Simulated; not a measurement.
# Ti2VO6: properties of a relaxed candidate

This session takes a relaxed cell of Ti2VO6 and sets out to see whether it has a gap, which orbitals make up the states near it and how charge is shared, tighten the relaxation and test it by its phonons.

Program: an electronic-structure code. Level of theory: DFT PBE, scalar-relativistic, plane waves, PAW. These are calculated values, not measurements.

## Step 1: The system as given

The structure is orthorhombic, space group C222 (No. 21). The conventional cell has a = 5.738 Å, b = 9.831 Å, c = 6.279 Å, α = 90.00°, β = 90.00°, γ = 90.00°. Ti (site symmetry 2) has 4 O at 1.82 to 1.83 Å as nearest neighbours. V (site symmetry 222) is surrounded by 4 O at 1.76 Å. Around O (site symmetry 2) lie 2 Ti at 1.82 Å. O (site symmetry 1) has 1 V at 1.76 Å and 1 Ti at 1.83 Å as nearest neighbours.

Structure file:

```
Ti V O
1.0
     2.86897   -4.91571    0.00000
     2.86897    4.91571    0.00000
     0.00000    0.00000    6.27910
Ti V O
2 1 6
Direct
  0.00000 0.50000 0.16721
  0.50000 0.00000 0.83279
  0.50000 0.50000 0.50000
  0.78973 0.21027 0.00000
  0.78015 0.56995 0.33798
  0.43005 0.21985 0.66202
  0.56995 0.78015 0.66202
  0.21985 0.43005 0.33798
  0.21027 0.78973 0.00000
```

The cell was relaxed beforehand at this level, from a generated guess; it is a trial structure. At a tolerance of 0.05 Å it has space group C222 (No. 21); it has 19.68 Å³/atom, an uncorrected energy of -2.77 eV/atom over the elements.

## Step 2: Electronic structure at the relaxed geometry

input.yaml

```yaml
crystal:
  lattice:
    - [2.8689726016, -4.915707211, 0.0]
    - [2.8689726016, 4.915707211, 0.0]
    - [0.0, 0.0, 6.2790993067]
  atoms:
    - { symbol: Ti, position: [0.0, 0.5, 0.1672066009] }
    - { symbol: Ti, position: [0.5, 0.0, 0.8327933991] }
    - { symbol: V, position: [0.5, 0.5, 0.5], spin: 0.6 }
    - { symbol: O, position: [0.7897289478, 0.2102710522, 0.0] }
    - { symbol: O, position: [0.7801516664, 0.5699484653, 0.3379808241] }
    - { symbol: O, position: [0.4300515347, 0.2198483336, 0.6620191759] }
    - { symbol: O, position: [0.5699484653, 0.7801516664, 0.6620191759] }
    - { symbol: O, position: [0.2198483336, 0.4300515347, 0.3379808241] }
    - { symbol: O, position: [0.2102710522, 0.7897289478, 0.0] }
basis:
  ecutwfc: 420
kpoints:
  mp_grid: { grid: [8, 8, 6] }
  band_path:
    path:
      - [[0.0, 0.0, 0.0], [-0.5, 0.5, 0.0], [-0.33515709, 0.66484291, 0.0]]
      - [[0.33515709, 0.33515709, 0.0], [0.0, 0.0, 0.0], [0.0, 0.0, 0.5], [0.33515709, 0.33515709, 0.5]]
      - [[-0.33515709, 0.66484291, 0.5], [-0.5, 0.5, 0.5], [-0.5, 0.5, 0.0]]
      - [[0.0, 0.0, 0.0], [0.0, 0.5, 0.0], [0.0, 0.5, 0.5], [0.0, 0.0, 0.5], [-0.5, 0.5, 0.5]]
    npoints: 14
hamiltonian:
  xc: pbe
scf:
  occupations: { method: gaussian, width: 0.1 }
  n_extra_bands: 22
output:
  forces: true
  stress: true
  eigenvalues: true
  populations: true
  dos: { projected: true, de: 0.02, nscf_kmesh: { grid: [10, 10, 8] } }
  bader: true
  write_density: true
  write_potential: true
  elf: true
  volumetric_format: npy
magnetization:
  spin_polarized: true
checkpoint:
  read: start.run
  write: ck
  compress: false
  write_wavefunctions: false
  write_every: 100000
```

Launch:

```
dft run input.yaml --threads 4 --pin off --max-ram 8192MiB --backend cpu --events-out ev --progress --plain --runs-dir out
```

Log:

```text
Warning: RAYON_NUM_THREADS=4 ignored (pool sized by the plan → 4); use --threads N
scf.n_extra_bands = 22 over 37 filled bands (N_el = 73.0): the run solves 59 bands
Engine: dft, aarch64-unknown-linux-gnu
Pseudopotentials: kind: paw
Pseudopotential: Ti, paw, valence charge 12, recommended cutoff 420 eV (normal), Ti.paw
Pseudopotential: V, paw, valence charge 13, recommended cutoff 420 eV (normal), V.paw
Pseudopotential: O, paw, valence charge 6, recommended cutoff 420 eV (normal), O.paw
Functional definition: PBE
  parameter kappa = 0.804
  parameter beta = 0.06672455060314922
  exchange = pbe_x(kappa = kappa, mu = beta*pi^2/3)
  correlation = pbe_c(beta = beta)
Crystal: 9 atoms, lattice volume = 177.109 Å³
Basis set: ecut = 420 eV, 3489 PW (Γ), exchange–correlation on 80×80×90 points (8 copies of the dense FFT grid, shifted against one another)
Bands: 59, of which v1, the nominal top of the filled ones, is band 37 counted from 1 (36 counted from 0)
Symmetry: 4 space group operations
Space group: C222 (ITA 21), of the structure as read, at distance tolerance 5.6e-5 Å
Magnetic group: BNS 21.38 (UNI 136), of the structure as read, at distance tolerance 5.6e-5 Å
k-points: 84 of 384 (time reversal used)
Non-local potential: Ti, projectors of the file, l = 0: 3, l = 1: 2, l = 2: 3, l = 3: 1
Non-local potential: V, projectors of the file, l = 0: 3, l = 1: 2, l = 2: 3, l = 3: 1
Non-local potential: O, projectors of the file, l = 0: 2, l = 1: 2, l = 2: 1
PAW form: soft (Blöchl's): semilocal exchange-correlation on the pseudo side does not see the compensation charge
PAW one-centre angular grid: Ti, 590 points (default); XC on 64 Gauss nodes
PAW one-centre angular grid: V, 590 points (default); XC on 64 Gauss nodes
PAW one-centre angular grid: O, 110 points (default); XC on 64 Gauss nodes
Initial density: read from a saved state, or passed on in memory by an earlier SCF of this step, an earlier step, the calling program or the single point that the run made first
Stability of the state it starts from, as read at its close in the collinear treatment: not read negative (Ritz values of 1 − χ₀K, real part plus size of imaginary part, from 1.0 to 1.5, by its mixing steps under the symmetry group of the SCF that read it); its run was given moments
Starting moments: Σ|m| = 0.6 μB on 1 of 9 sites; this step starts from the density that it was given
Initial wavefunctions: pseudopotential atomic-orbital guess
Functional: x = pbe(κ = 0.804, μ = 0.2195149727645171), c = pbe(β = 0.06672455060314922)
iter 1 solved again at ethr=1.91e-7 eV; its pass at ethr=3.10e-3 eV (dr2=1.39e-4 eV) is discarded
SCF iter   1: F=—  HF=-11326.481362 eV  |F-HF|=—  |Δ(HF+E_count)|=         —  Δρ=2.60e-7 (↑2.60e-7 ↓1.86e-7)  dr2=1.77e-10  dr2_m=1.84e-11  M=1.000 μB ∫|m|=1.188 μB  β_m=0.30  ethr=1.91e-7  ⟨swp⟩=3.0  Hψ=63303  notcnv=0
eigensolver tolerance schedule: the retry pair's looser diagonalisation over-reported the residual by 789213.73 of it (diagonalisation noise at an unbounded share of the residual, at the tolerance the schedule requests for it); recorded, not acted on — ethr = c·dr2/N_el stays at c = 1.0e-1
preconditioner: auto → none  [metal: Δε(μ)=0.004 eV  Ē_g=12.336 eV  σ=0.100 eV  W_gap=0.02  n_scr=28 (ndim 8)  ℏωp=19.5 eV  f_vac=0.352  D(μ)=4.59/eV (n_scr^D=22)]
SCF iter   2: F=—  HF=-11326.481408 eV  |F-HF|=—  |Δ(HF+E_count)|=   4.52e-5  Δρ=1.80e-7 (↑1.80e-7 ↓1.32e-7)  dr2=1.19e-10  dr2_m=9.12e-12  M=1.000 μB ∫|m|=1.188 μB  β_m=0.26  ethr=1.00e-12  ⟨swp⟩=11.0  Hψ=46620  notcnv=0
SCF iter   3: F=-11326.481408 eV  HF=-11326.481408 eV  |F-HF|=3.60e-10  |Δ(HF+E_count)|=  1.49e-10  Δρ=1.28e-7 (↑1.28e-7 ↓7.00e-8)  dr2=2.75e-11  dr2_m=7.50e-12  M=1.000 μB ∫|m|=1.188 μB  ethr=1.00e-12  ⟨swp⟩=4.0  Hψ=34532  notcnv=0
SCF 1 converged in 3 iterations: F = -11326.481408 eV  dr2 = 2.75e-11
NSCF: frozen V_eff on 158 k-points
NSCF: frozen V_eff on 155 k-points
SCF converged after 3 iterations
Magnetization: 1.0000 μB (37.0000 up, 36.0000 down)
Absolute magnetization: 1.1880 μB (∫|ρ↑−ρ↓|, with the PAW one-centre terms)
Spin contamination: 0.0090 ħ² per cell (⟨S²⟩ above its minimum at these occupations)
Per-site moments (μB) at R_I (Å): [(0.09846807090835911, 0.750774620414707), (0.09846807090835902, 0.750774620414707), (0.5466499304389054, 0.7276326894910994), (-0.00615962413954963, 0.750774620414707), (-0.017186005865664683, 0.7276326894910994), (-0.017186005865664458, 0.7276326894910994), (-0.017186005865664433, 0.7276326894910994), (-0.017186005865664652, 0.7276326894910994), (-0.006159624139549617, 0.750774620414707)]
Free energy (F): -11326.481408 eV
Harris-Foulkes:  -11326.481408 eV  (|F-HF|=3.60e-10)
Internal energy: -11326.458442 eV  (E = F + TS)
E sigma→0 (E₀):  -11326.469925 eV
Entropy (-TS):   -0.022966 eV (-2.552 meV/atom)
Fermi energy:    3.882598 eV
--- Per-component energies (eV) ---
  E_band       = -1141.286150
  E_kinetic    = 1926.454678
  E_local      = -8644.297054  (includes V_loc(G=0)·N_el)
  E_nonlocal   = 247.117869
  E_hartree    = 3522.230682
  E_xc         = -765.537588
  E_vxc        = -970.046515  (∫ρ·V_xc dr)
  E_paw        = -4150.993942  (= ΣΔE_a)
  E_vpaw       = -744.991227  (= ΣTr[D̂ρ^β])
  E_aug_tail   = 0.015042  (compensation charges beyond the density's cutoff)
  E_ewald      = -3461.448129
  E_smearing   = -0.022966  (= −TS)
  E_closure    = 0.000000  (closes the sum)
  Σ components = -11326.481408   (vs F -11326.481408, Δ=0.00e0)
--- Forces (eV/Å), atoms counted from 1 ---
  atom   1  Ti     0.00000000     0.00000000     0.00041171
  atom   2  Ti     0.00000000     0.00000000    -0.00041171
  atom   3  V      0.00000000     0.00000000     0.00000000
  atom   4  O      0.00000000    -0.00017825     0.00000000
  atom   5  O     -0.00026653     0.00108389    -0.00214318
  atom   6  O      0.00026653     0.00108389     0.00214318
  atom   7  O     -0.00026653    -0.00108389     0.00214318
  atom   8  O      0.00026653    -0.00108389    -0.00214318
  atom   9  O      0.00000000     0.00017825     0.00000000
  max |Σ_I F_I| component: 1.73e-18 eV/Å
--- Stress (GPa, compression-positive) ---
       -0.002211       0.000000       0.000000
        0.000000      -0.007003       0.000000
        0.000000       0.000000       0.001511
  P = ⅓ Tr σ = -0.0026 GPa (-0.026 kbar)
--- Band table (eV; the first three rows and the last of 168) ---
  k-point 0 ↑: bands = ["-62.4889", "-54.4595", "-54.4542", "-36.4114", "-36.3979", "-36.3926", "-30.8858", "-30.8594", "-30.8403", "-30.8351", "-30.7987", "-30.7631", "-15.4178", "-14.9867", "-14.8513", "-14.8423", "-14.7575", "-14.5257", "-2.4720", "-2.4701", "-2.3568", "-2.2820", "-1.9508", "-1.8962", "-1.8519", "-1.8300", "-1.5136", "-0.7407", "-0.6461", "-0.3480", "-0.2779", "-0.2553", "-0.0758", "0.3974", "0.4889", "0.6032", "3.4084", "4.0613", "4.5196", "4.9528", "4.9963", "5.2378", "5.4309", "5.8474", "6.2490", "6.4645", "6.5520", "6.6006", "6.6991", "8.2428", "8.3779", "8.4035", "10.5393", "10.5773", "11.9109", "11.9427", "12.8072", "12.8635", "13.7562"]
  k-point 1 ↑: bands = ["-62.4889", "-54.4595", "-54.4542", "-36.4114", "-36.3980", "-36.3926", "-30.8858", "-30.8593", "-30.8404", "-30.8351", "-30.7989", "-30.7631", "-15.4012", "-15.0269", "-14.8514", "-14.8423", "-14.7339", "-14.5257", "-2.4841", "-2.4629", "-2.3520", "-2.2828", "-1.9722", "-1.8747", "-1.8723", "-1.8140", "-1.4216", "-0.8041", "-0.5905", "-0.5877", "-0.4256", "-0.3017", "0.2611", "0.3306", "0.5820", "0.6587", "3.4636", "3.9058", "4.5536", "4.8512", "4.9416", "5.1700", "5.2976", "6.1439", "6.3370", "6.5220", "6.5496", "6.7129", "6.8835", "8.1379", "8.2949", "8.3134", "9.5910", "11.2420", "11.8163", "12.2777", "12.8713", "12.9321", "13.8417"]
  k-point 2 ↑: bands = ["-62.4889", "-54.4595", "-54.4542", "-36.4114", "-36.3980", "-36.3926", "-30.8857", "-30.8589", "-30.8405", "-30.8350", "-30.7992", "-30.7631", "-15.3587", "-15.1047", "-14.8514", "-14.8422", "-14.6986", "-14.5258", "-2.5057", "-2.4467", "-2.3429", "-2.2863", "-2.0175", "-1.9145", "-1.8490", "-1.7051", "-1.2439", "-0.9161", "-0.8773", "-0.6231", "-0.5197", "-0.3488", "0.2717", "0.5894", "0.6992", "0.7607", "3.5830", "3.6736", "4.4930", "4.6779", "4.8449", "4.8795", "5.4815", "6.2803", "6.5321", "6.5652", "6.9421", "7.0755", "7.2152", "7.8635", "8.0742", "8.1027", "8.5877", "11.4686", "11.8774", "12.8139", "13.0636", "13.1298", "13.8065"]
  k-point 83 ↓: bands = ["-61.7150", "-54.3148", "-54.3093", "-35.7031", "-35.6335", "-35.6183", "-30.7654", "-30.7220", "-30.6765", "-30.6710", "-30.6608", "-30.6304", "-15.1992", "-15.1484", "-15.0005", "-14.8595", "-14.6950", "-14.5347", "-2.3583", "-2.2879", "-2.2472", "-2.2233", "-1.9975", "-1.9652", "-1.3321", "-1.2268", "-1.1691", "-1.1226", "-1.0495", "-0.9899", "-0.4545", "-0.2385", "-0.0080", "0.1972", "0.4062", "0.5855", "4.7925", "4.8609", "5.1120", "5.3038", "5.5938", "5.5990", "5.8282", "6.1419", "6.2740", "6.4629", "6.7603", "7.2614", "7.6499", "8.0973", "8.1537", "9.3463", "9.4816", "9.5475", "9.6037", "11.9060", "12.2472", "12.6425", "12.7577"]
--- Löwdin populations: 9 sites ---
  site symbol       q [e]    m [muB]
     0     Ti     10.6523     0.1669
     1     Ti     10.6523     0.1669
     2      V     11.6104     0.7399
     3      O      6.6407    -0.0064
     4      O      6.6357    -0.0207
     5      O      6.6357    -0.0207
     6      O      6.6357    -0.0207
     7      O      6.6357    -0.0207
     8      O      6.6407    -0.0064
  spilling = 0.003570 (of n_electrons = 73.000000)
--- Bader charges: 9 sites ---
  site symbol  charge [e]  shift [e]    m [muB]
     0     Ti      2.1796     0.0082     0.1402
     1     Ti      2.1796     0.0082     0.1402
     2      V      2.1145     0.0095     0.7027
     3      O     -1.1083     0.0045     0.0020
     4      O     -1.0643     0.0042     0.0033
     5      O     -1.0643     0.0042     0.0033
     6      O     -1.0643     0.0042     0.0033
     7      O     -1.0643     0.0042     0.0033
     8      O     -1.1083     0.0045     0.0020
  estimated error of the sums over rays = 5.7e-4 e
```

Wall time 2.4 min (4 threads of Arm Neoverse V2, shared host); peak memory 1.7 GiB.

start.run is the saved state of the run that this one goes on from.

Site by site:

```tsv
atom	moment in the atom's sphere (μB)	Löwdin electrons	Bader charge (e)	Bader volume (Å³)
Ti1	0.10	10.65	+2.18	9.3
Ti2	0.10	10.65	+2.18	9.3
V3	0.55	11.61	+2.11	8.9
O4	-0.01	6.64	-1.11	21.2
O5	-0.02	6.64	-1.06	20.4
O6	-0.02	6.64	-1.06	20.4
O7	-0.02	6.64	-1.06	20.4
O8	-0.02	6.64	-1.06	20.4
O9	-0.01	6.64	-1.11	21.2
```

The Löwdin counts miss 0.26 of the 73 electrons, which the atomic orbitals do not span, so they are no charges.

bands.tsv at the labelled points (eV, zero at the Fermi level; the bands nearest the Fermi level):

```
point  band 35 up  band 36 dn  band 36 up  band 37 up  band 38 up  band 37 dn  band 39 up  band 38 dn
    Γ       -3.39       -3.29       -3.28       -0.47        0.18        0.23        0.64        0.88
    Y       -3.36       -3.11       -3.10        0.03        0.44        0.67        0.53        0.70
   C0       -3.56       -3.22       -3.21       -0.17        0.21        0.43        0.77        0.91
   Σ0       -3.56       -3.22       -3.21       -0.17        0.21        0.43        0.77        0.91
    Γ       -3.39       -3.29       -3.28       -0.47        0.18        0.23        0.64        0.88
    Z       -3.13       -3.09       -3.07       -0.32       -0.22        0.31        0.55        0.57
   A0       -3.67       -3.54       -3.53        0.24        0.32        0.96        1.11        1.11
   E0       -3.67       -3.54       -3.53        0.24        0.32        0.96        1.11        1.11
    T       -3.46       -3.30       -3.31        0.13        0.53        0.91        0.82        0.98
    Y       -3.36       -3.11       -3.10        0.03        0.44        0.67        0.53        0.70
    Γ       -3.39       -3.29       -3.28       -0.47        0.18        0.23        0.64        0.88
    S       -3.32       -3.19       -3.17       -0.18       -0.12        0.44        0.66        0.56
    R       -3.48       -3.42       -3.40        0.01        0.21        0.67        0.92        0.99
    Z       -3.13       -3.09       -3.07       -0.32       -0.22        0.31        0.55        0.57
    T       -3.46       -3.30       -3.31        0.13        0.53        0.91        0.82        0.98
```

States per cell in windows of 1 eV, from dos.tsv and pdos.tsv (zero at the Fermi level):

| from | to | total | Ti 3d | V 3d | O 2p |
| --- | --- | --- | --- | --- | --- |
| -6 | -5 | 10.70 | 1.85 | 0.83 | 7.70 |
| -5 | -4 | 9.68 | 0.90 | 0.31 | 8.28 |
| -4 | -3 | 7.61 | 0.26 | 0.09 | 7.16 |
| -3 | -2 | 0.00 | 0.00 | 0.00 | 0.00 |
| -2 | -1 | 0.00 | 0.00 | 0.00 | 0.00 |
| -1 | 0 | 1.03 | 0.29 | 0.58 | 0.14 |
| 0 | 1 | 4.77 | 2.05 | 1.98 | 0.50 |
| 1 | 2 | 7.66 | 3.73 | 2.20 | 1.15 |
| 2 | 3 | 7.49 | 4.04 | 1.15 | 1.62 |
| 3 | 4 | 7.19 | 3.38 | 0.83 | 1.85 |
| 4 | 5 | 4.01 | 1.49 | 0.30 | 0.96 |
| 5 | 6 | 1.80 | 0.03 | 0.01 | 0.06 |

A further 44 or so states lie below the table's range.

The maps below are laid out on this run's own conventional cell (a, b, c = 5.738, 9.831, 6.279 Å).

Density in a lattice plane of the grid's cell (edges 9.83 and 6.28 Å, at 0.000 of the third edge), which holds V and O.

Values in e/Å³, 8 rows by 12 columns:
```
 0.00  0.04  0.47  0.56  0.07  0.02  0.01  0.02  0.07  0.56  0.47  0.04
 0.00  0.01  0.03  0.05  0.10  0.15  0.08  0.15  0.10  0.05  0.03  0.01
 0.00  0.01  0.01  0.02  0.14  0.38  1.18  0.38  0.14  0.02  0.01  0.01
 0.00  0.00  0.01  0.01  0.07  1.02 16.02  1.02  0.07  0.01  0.01  0.00
 0.00  0.01  0.01  0.02  0.14  0.38  1.18  0.38  0.14  0.02  0.01  0.01
 0.00  0.01  0.03  0.05  0.10  0.15  0.08  0.15  0.10  0.05  0.03  0.01
 0.00  0.04  0.47  0.56  0.07  0.02  0.01  0.02  0.07  0.56  0.47  0.04
 0.01  0.09  4.00  4.52  0.14  0.01  0.00  0.01  0.14  4.52  4.00  0.09
```
Columns run along the first of these edges and rows up along the second, over one cell in 12 and 8 even steps from the bottom left corner. Atoms in the plane (fractional): V at (0.50, 0.50), O at (0.21, 0.00), O at (0.79, 0.00).

ELF in the same plane.

Ten even steps from ' ' (0.00) to '@' (0.82):
```
    --%%@@@@@@##--              --##@@@@@@%%--  
      --****++::  ....      ....  ::++****--    
                --++++::  ::++++--              
              ::++##++......++##++::            
              ..----..**%%**..----..            
                    ==@@%%@@==                  
              ..----..**%%**..----..            
              ::++##++......++##++::            
                --++++::  ::++++--              
      --****++::  ....      ....  ::++****--    
    --%%@@@@@@##--              --##@@@@@@%%--  
    ++@@@@--%%@@++..          ..++@@%%--@@@@++  
```
Columns run along the first of these edges and rows up along the second, over one cell in 24 and 12 even steps from the bottom left corner. Atoms in the plane (fractional): V at (0.50, 0.50), O at (0.21, 0.00), O at (0.79, 0.00).

Both are smooth fields of the valence electrons: close to the nuclei they are not physical.

Spin density (up less down) in a lattice plane of the grid's cell (edges 9.83 and 6.28 Å, at 0.000 of the third edge), which holds V and O.

Values in e/Å³, 8 rows by 12 columns:
```
 0.00  0.00  0.00  0.00  0.00  0.00  0.00  0.00  0.00  0.00  0.00  0.00
 0.00  0.00  0.00  0.00  0.00  0.00  0.00  0.00  0.00  0.00  0.00  0.00
 0.00  0.00  0.00  0.00  0.00  0.01  0.24  0.01  0.00  0.00  0.00  0.00
 0.00  0.00  0.00  0.00  0.00  0.18  1.00  0.18  0.00  0.00  0.00  0.00
 0.00  0.00  0.00  0.00  0.00  0.01  0.24  0.01  0.00  0.00  0.00  0.00
 0.00  0.00  0.00  0.00  0.00  0.00  0.00  0.00  0.00  0.00  0.00  0.00
 0.00  0.00  0.00  0.00  0.00  0.00  0.00  0.00  0.00  0.00  0.00  0.00
 0.00  0.00 -0.01 -0.01  0.00  0.00  0.00  0.00  0.00 -0.01 -0.01  0.00
```
Columns run along the first of these edges and rows up along the second, over one cell in 12 and 8 even steps from the bottom left corner. Atoms in the plane (fractional): V at (0.50, 0.50), O at (0.21, 0.00), O at (0.79, 0.00).

Outside the cores ELF peaks at 0.84 beside O, off the lines to its neighbours, 0.6 Å from O.

(Continued in part 2 of 3.)
